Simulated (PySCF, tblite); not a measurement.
# C14H19N4S+, an ion with solvent molecules: infrared bands, interaction energy, NMR shifts and core binding energies, part 4 of 4

tblite 0.8.0 and PySCF 2.14.0. Atoms count from 0, parts from 1. Earlier steps stand in the parts before.

### 6 X-ray photoelectron lines: SCAN, X2C

Job settings and geometry (Å):

```
{"job": {"kind": "xps", "holes": 3}, "charge": 1, "multiplicity": 1, "parts": [{"atoms": "0-13", "charge": 1, "multiplicity": 1}, {"atoms": "14-19", "charge": 0, "multiplicity": 1}, {"atoms": "20-25", "charge": 0, "multiplicity": 1}, {"atoms": "26-31", "charge": 0, "multiplicity": 1}, {"atoms": "32-37", "charge": 0, "multiplicity": 1}]}
C     -2.103889    -1.218483    -0.023664
C     -1.464860    -0.490611    -0.943359
C     -0.058917    -0.205739    -0.916374
C      0.589197     0.596347    -1.844086
C      1.941831     0.726597    -1.598463
S      2.480267    -0.112142    -0.250536
C      0.842576    -0.724648     0.104490
H     -3.163053    -1.395148    -0.095126
H     -1.597344    -1.648790     0.822984
H     -2.011876    -0.065712    -1.774013
H      0.097962     1.081730    -2.669159
H      2.631239     1.306789    -2.184803
H      0.852684    -1.827687     0.170615
H      0.544537    -0.381679     1.122143
C     -0.797814     1.154106     4.883892
C     -0.433202     0.495398     3.676226
N     -0.144065    -0.037747     2.704975
H     -1.827037     1.504076     4.813029
H     -0.707210     0.461809     5.720452
H     -0.135020     2.007379     5.047671
C      0.788029    -6.215679     0.058960
C      0.768238    -4.790343     0.082919
N      0.752041    -3.646051     0.101687
H     -0.197570    -6.590559    -0.215318
H      1.520865    -6.557965    -0.671113
H      1.057071    -6.593404     1.044840
C      0.374443     4.333492     2.203497
C      0.632408     3.154974     1.439360
N      0.836760     2.208649     0.828560
H      0.988289     5.152349     1.830349
H     -0.677514     4.602909     2.117496
H      0.617570     4.148468     3.251495
C      2.298750     5.060479     7.181977
C      1.599172     4.335288     6.170815
N      1.037018     3.754400     5.359604
H      2.763098     4.361792     7.877442
H      3.069863     5.677715     6.722009
H      1.599836     5.698217     7.722717
```

With the program's defaults for keys left out, this is: delta-SCF UKS SCAN, pcX-2 on the ionised atom, pcseg-1 elsewhere, spin-free X2C.

What it wrote:

```text
ground state, core basis on atom 6 (C), 396 functions
  cycle   1  E = -1162.38951097  |g| = 8.52e-01
  cycle   2  E = -1161.74239737  |g| = 1.81e+00
  cycle   3  E = -1162.51056582  |g| = 4.81e-01
  cycle   4  E = -1162.56746592  |g| = 8.94e-02
  cycle   5  E = -1162.56778922  |g| = 8.33e-02
  cycle   6  E = -1162.56954891  |g| = 2.06e-02
  cycle   7  E = -1162.56963103  |g| = 9.88e-03
  cycle   8  E = -1162.56965136  |g| = 4.00e-03
  cycle   9  E = -1162.56965452  |g| = 1.82e-03
  cycle  10  E = -1162.56965520  |g| = 8.75e-04
  cycle  11  E = -1162.56965625  |g| = 3.00e-04
  E(ground) = -1162.62477921 Eh
hole in C 1s of atom 6
  cycle   1  E = -1151.20005920  |g| = 1.53e+00
  cycle   2  E = -1144.38944988  |g| = 2.94e+00
  cycle   3  E = -1143.46607346  |g| = 2.54e+00
  cycle   4  E = -1151.67867689  |g| = 4.65e-01
  cycle   5  E = -1151.57340583  |g| = 6.39e-01
  cycle   6  E = -1151.77100686  |g| = 1.90e-01
  cycle   7  E = -1151.78686012  |g| = 8.01e-02
  cycle   8  E = -1151.79070046  |g| = 3.51e-02
  cycle   9  E = -1151.79126618  |g| = 2.10e-02
  cycle  10  E = -1151.79149012  |g| = 9.65e-03
  cycle  11  E = -1151.79153722  |g| = 4.50e-03
  cycle  12  E = -1151.79154644  |g| = 2.26e-03
  cycle  13  E = -1151.79155004  |g| = 1.30e-03
  cycle  14  E = -1151.79155207  |g| = 6.76e-04
  cycle  15  E = -1151.79155203  |g| = 6.10e-04
  cycle  16  E = -1151.79155402  |g| = 2.78e-04
  E(ion) = -1151.84809754 Eh   <S^2> = 0.7720   hole on atom = 1.000   binding energy = 293.248 eV
ground state, core basis on atom 16 (N), 396 functions
  cycle   1  E = -1162.58292754  |g| = 7.39e-02
  cycle   2  E = -1162.58277192  |g| = 3.20e-02
  cycle   3  E = -1162.58234154  |g| = 5.46e-02
  cycle   4  E = -1162.58298227  |g| = 1.23e-02
  cycle   5  E = -1162.58301682  |g| = 1.98e-03
  cycle   6  E = -1162.58301765  |g| = 1.07e-03
  cycle   7  E = -1162.58301893  |g| = 2.37e-04
  E(ground) = -1162.63620669 Eh
hole in N 1s of atom 16
  cycle   1  E = -1146.90437889  |g| = 1.85e+00
  cycle   2  E = -1142.46753181  |g| = 2.75e+00
  cycle   3  E = -1145.86338153  |g| = 1.41e+00
  cycle   4  E = -1147.54147286  |g| = 3.42e-01
  cycle   5  E = -1147.43068841  |g| = 5.57e-01
  cycle   6  E = -1147.60725539  |g| = 1.05e-01
  cycle   7  E = -1147.61187340  |g| = 5.65e-02
  cycle   8  E = -1147.61290731  |g| = 3.26e-02
  cycle   9  E = -1147.61341144  |g| = 8.84e-03
  cycle  10  E = -1147.61345313  |g| = 5.45e-03
  cycle  11  E = -1147.61347128  |g| = 3.41e-03
  cycle  12  E = -1147.61347836  |g| = 2.38e-03
  cycle  13  E = -1147.61348055  |g| = 8.25e-04
  cycle  14  E = -1147.61348190  |g| = 6.65e-04
  cycle  15  E = -1147.61348241  |g| = 2.78e-04
  E(ion) = -1147.66699780 Eh   <S^2> = 0.8011   hole on atom = 1.000   binding energy = 407.333 eV
ground state, core basis on atom 22 (N), 396 functions
  cycle   1  E = -1162.58271964  |g| = 7.29e-02
  cycle   2  E = -1162.58264376  |g| = 2.38e-02
  cycle   3  E = -1162.58209162  |g| = 5.54e-02
  cycle   4  E = -1162.58275967  |g| = 4.43e-03
  cycle   5  E = -1162.58276446  |g| = 1.98e-03
  cycle   6  E = -1162.58276580  |g| = 5.24e-04
  cycle   7  E = -1162.58276778  |g| = 2.08e-04
  E(ground) = -1162.63624254 Eh
hole in N 1s of atom 22
  cycle   1  E = -1146.89741754  |g| = 1.85e+00
  cycle   2  E = -1140.98038468  |g| = 2.84e+00
  cycle   3  E = -1136.28605562  |g| = 2.81e+00
  cycle   4  E = -1147.31758500  |g| = 7.71e-01
  cycle   5  E = -1147.28404902  |g| = 8.91e-01
  cycle   6  E = -1147.37124012  |g| = 4.27e-01
  cycle   7  E = -1147.58964655  |g| = 1.22e-01
  cycle   8  E = -1147.59338232  |g| = 9.83e-02
  cycle   9  E = -1147.59653491  |g| = 5.68e-02
  cycle  10  E = -1147.59774430  |g| = 3.63e-02
  cycle  11  E = -1147.59830968  |g| = 2.47e-02
  cycle  12  E = -1147.59859024  |g| = 1.72e-02
  cycle  13  E = -1147.59878060  |g| = 5.64e-03
  cycle  14  E = -1147.59880115  |g| = 2.82e-03
  cycle  15  E = -1147.59880401  |g| = 1.24e-03
  cycle  16  E = -1147.59880656  |g| = 7.14e-04
  cycle  17  E = -1147.59880629  |g| = 6.20e-04
  cycle  18  E = -1147.59880920  |g| = 4.57e-04
  E(ion) = -1147.65259050 Eh   <S^2> = 0.7993   hole on atom = 1.000   binding energy = 407.726 eV

== part 1 alone, relaxed ==
ground state, core basis on atom 6 (C), 168 functions
  cycle   1  E = -631.62382212  |g| = 3.51e-01
  cycle   2  E = -631.43553673  |g| = 7.54e-01
  cycle   3  E = -631.64104183  |g| = 2.20e-01
  cycle   4  E = -631.65804905  |g| = 8.68e-02
  cycle   5  E = -631.65982292  |g| = 3.30e-02
  cycle   6  E = -631.66010894  |g| = 1.47e-02
  cycle   7  E = -631.66016327  |g| = 6.08e-03
  cycle   8  E = -631.66017399  |g| = 2.07e-03
  cycle   9  E = -631.66017383  |g| = 1.08e-03
  cycle  10  E = -631.66017353  |g| = 2.87e-04
  E(ground) = -631.68655586 Eh
hole in C 1s of atom 6
  cycle   1  E = -620.17246111  |g| = 1.51e+00
  cycle   2  E = -619.02309460  |g| = 2.08e+00
  cycle   3  E = -620.63098313  |g| = 4.76e-01
  cycle   4  E = -620.67865623  |g| = 3.54e-01
  cycle   5  E = -620.74394027  |g| = 1.06e-01
  cycle   6  E = -620.74861572  |g| = 4.36e-02
  cycle   7  E = -620.74942233  |g| = 2.17e-02
  cycle   8  E = -620.74960991  |g| = 1.70e-02
  cycle   9  E = -620.74982773  |g| = 5.60e-03
  cycle  10  E = -620.74984634  |g| = 2.74e-03
  cycle  11  E = -620.74985209  |g| = 1.34e-03
  cycle  12  E = -620.74985434  |g| = 4.24e-04
  E(ion) = -620.77649786 Eh   <S^2> = 0.7741   hole on atom = 1.000   binding energy = 296.878 eV

== part 2 alone, relaxed ==
ground state, core basis on atom 2 (N), 88 functions
  cycle   1  E = -132.70415669  |g| = 4.29e-01
  cycle   2  E = -132.53267251  |g| = 9.68e-01
  cycle   3  E = -132.74036180  |g| = 1.94e-01
  cycle   4  E = -132.74955621  |g| = 2.24e-02
  cycle   5  E = -132.74964987  |g| = 7.20e-03
  cycle   6  E = -132.74965836  |g| = 3.50e-03
  cycle   7  E = -132.74966154  |g| = 4.03e-04
  E(ground) = -132.75213378 Eh
hole in N 1s of atom 2
  cycle   1  E = -117.16887033  |g| = 1.84e+00
  cycle   2  E = -116.12823562  |g| = 2.21e+00
  cycle   3  E = -117.59453583  |g| = 8.00e-01
  cycle   4  E = -117.79117147  |g| = 3.80e-01
  cycle   5  E = -117.84903775  |g| = 1.06e-01
  cycle   6  E = -117.85564944  |g| = 2.76e-02
  cycle   7  E = -117.85612446  |g| = 1.02e-02
  cycle   8  E = -117.85624630  |g| = 4.61e-03
  cycle   9  E = -117.85630363  |g| = 2.12e-03
  cycle  10  E = -117.85630760  |g| = 2.88e-04
  E(ion) = -117.85863679 Eh   <S^2> = 0.8039   hole on atom = 1.000   binding energy = 405.273 eV
```

It took 10 min on 1 thread of Intel Xeon Platinum 8375C at 2.90GHz, shared host; peak memory 2.1 GiB.

The holes in one table. −ε is the ground-state orbital energy:

| hole | stands for | environment | ΔSCF (eV) | −ε (eV) | ⟨S²⟩ |
| --- | --- | --- | --- | --- | --- |
| C1s on C6 | C6 | carbon bonded to C, S, 2 H | 293.25 | 277.0 | 0.772 |
| N1s on N16 | N16 | nitrogen bonded to C | 407.33 | 388.5 | 0.801 |
| N1s on N22 | N22 | nitrogen bonded to C | 407.73 | 388.6 | 0.799 |

Against the parts alone, each relaxed by itself:

| hole | alone (eV) | in the cluster | change (eV) |
| --- | --- | --- | --- |
| C1s on C6 | 296.88 | 293.25 | -3.63 |
| N1s on N16 | 405.27 | 407.33 | +2.06 |
| N1s on N22 | 405.27 | 407.73 | +2.45 |

### 7 Summary of results

The summary covers parts 1 to 4.

| quantity | value |
| --- | --- |
| binding energy (GFN2-xTB) | -49.62 kcal/mol (rough: tight binding is poor for bare ions) |
| strongest single infrared mode (GFN2-xTB) | 2641 cm⁻¹ |
| interaction energy, counterpoise (PBE0-D3(BJ)/def2-SVP) | -42.17 kcal/mol |
| superposition error | 7.75 kcal/mol |
| binding energy (with deformation) | -40.89 kcal/mol |
| ΔG of binding, 298 K, 1 atm (xTB thermal terms) | +1.3 kcal/mol |
| $^{13}$C shifts against TMS (PBE0/pcSseg-1) | 204.3, 203.7, 152.8, 142.9, 138.4, 127.2, 125.8, 125.2, 123.0, 75.4, 0.2, -0.1, -0.2, -0.5 ppm |
| $^{1}$H shifts against TMS (PBE0/pcSseg-1) | 9.61, 9.23, 8.55, 7.50, 7.47, 7.19, 6.98, 4.03, 3.54, 2.19, 2.19, 2.19, 2.16, 2.14 ppm and more |
| $^{33}$S shifts against CS2 (PBE0/pcSseg-1) | 364 ppm |
| $^{15}$N shifts against NH3 (PBE0/pcSseg-1) | 285.2, 277.6, 272.9, 270.8 ppm |
| largest proton shift on binding | H13, +4.21 ppm |
| N1s binding energies, SCAN/pcX-2 (standing for 2 of 4 atoms) | N22 407.73, N16 407.33 eV |
| C1s binding energies, SCAN/pcX-2 (standing for 1 of 14 atoms) | C6 293.25 eV |

What this shows: At its xTB geometry the search ends with the contact H13···N16 (weak hydrogen bond, 1.76 Å); 3 starts can't prove it the lowest minimum. Further contacts there: H12···N22 (weak hydrogen bond, 1.82 Å), H19···N34 (weak hydrogen bond, 2.13 Å). At GFN2-xTB the lowest mode is imaginary (21i cm⁻¹), so the geometry is not a minimum there. The attractive terms split as electrostatic 59 %, orbital 33 %, dispersion 8 %, against 49.68 kcal/mol of Pauli repulsion. The terms sum to the uncorrected energy, so the orbital term holds the superposition error. The superposition error is 18 % of the corrected value, so this basis is small for the task. With harmonic xTB thermal terms the free energy of binding in the gas phase is about +1.3 kcal/mol; soft modes make that rough, and the xTB geometry has an imaginary mode. The geometry is that of tight binding, not a minimum at this level, so the binding values are rough. On binding (GIAO PBE0/pcSseg-1 NMR shielding, non-relativistic, gas phase), H13 moves most among the protons, 4.21 ppm downfield. N22 (nitrogen bonded to C) binds its N1s electron 0.39 eV more tightly than N16 (nitrogen bonded to C). Only 2 of the 4 N atoms are covered by sound results. Binding moves the C1s level of C6 by -3.63 eV.
